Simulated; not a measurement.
# C2H3CuO2 (Cu(CO)(OMe)): the cost of one run

The runs use an electronic-structure code; RKS B3LYP-D4/def2-SVP.

1 further run of the same task is left out (set aside as unsound or not needed).

### Step 1. Starting geometry

8 atoms, charge 0, spin multiplicity 1.

Atoms are counted from 1 here; the program's logs count them from 0.

Bond lengths: Cu1–C2 1.764 Å, Cu1–O4 1.754 Å, C2–O3 1.154 Å, O4–C5 1.387 Å, C5–H6 1.120 Å, C5–H7 1.121 Å, C5–H8 1.119 Å. Angles: C2–Cu1–O4 179.8°, Cu1–C2–O3 176.4°, Cu1–O4–C5 137.4°, O4–C5–H6 113.5°, O4–C5–H7 113.1°, O4–C5–H8 110.7°, H6–C5–H7 106.4°, H6–C5–H8 106.3°, H7–C5–H8 106.4°.

As a file:

```
Cu    0.25766   -0.23901    1.23514
C    -0.13595   -0.91791    2.81486
O    -0.45720   -1.38523    3.82002
O     0.64175    0.43750   -0.33729
C     0.05232    0.50586   -1.59049
H    -0.98543    0.92772   -1.57306
H    -0.02057   -0.49146   -2.09621
H     0.64743    1.16252   -2.27295
```

### Step 2. Relaxation

input.yaml

```yaml
crystal:
  periodic: [false, false, false]
  atoms:
    - { symbol: Cu, position_ang: [0.257659, -0.239012, 1.235141] }
    - { symbol: C, position_ang: [-0.135954, -0.917913, 2.81486] }
    - { symbol: O, position_ang: [-0.457204, -1.385235, 3.820019] }
    - { symbol: O, position_ang: [0.641751, 0.437505, -0.337285] }
    - { symbol: C, position_ang: [0.052317, 0.505861, -1.590494] }
    - { symbol: H, position_ang: [-0.98543, 0.927719, -1.573059] }
    - { symbol: H, position_ang: [-0.02057, -0.491458, -2.096211] }
    - { symbol: H, position_ang: [0.647431, 1.162523, -2.272952] }
basis:
  gaussian: { orbitals: def2-SVP }
hamiltonian:
  xc: { name: B3LYP }
  dispersion: d4
output:
  forces: true
relax:
  f_tol: 0.003
  max_steps: 120
```

Started as:

```sh
> dft run input.yaml --threads 1 --pin off --max-ram 2560MiB --backend cpu --events-out ev --progress --plain --runs-dir out
```

**Question.** How long does this run take on 1 thread of Arm Neoverse V1, shared host, and how much memory does it need?

About 88 s, with a peak of 0.23 GiB.
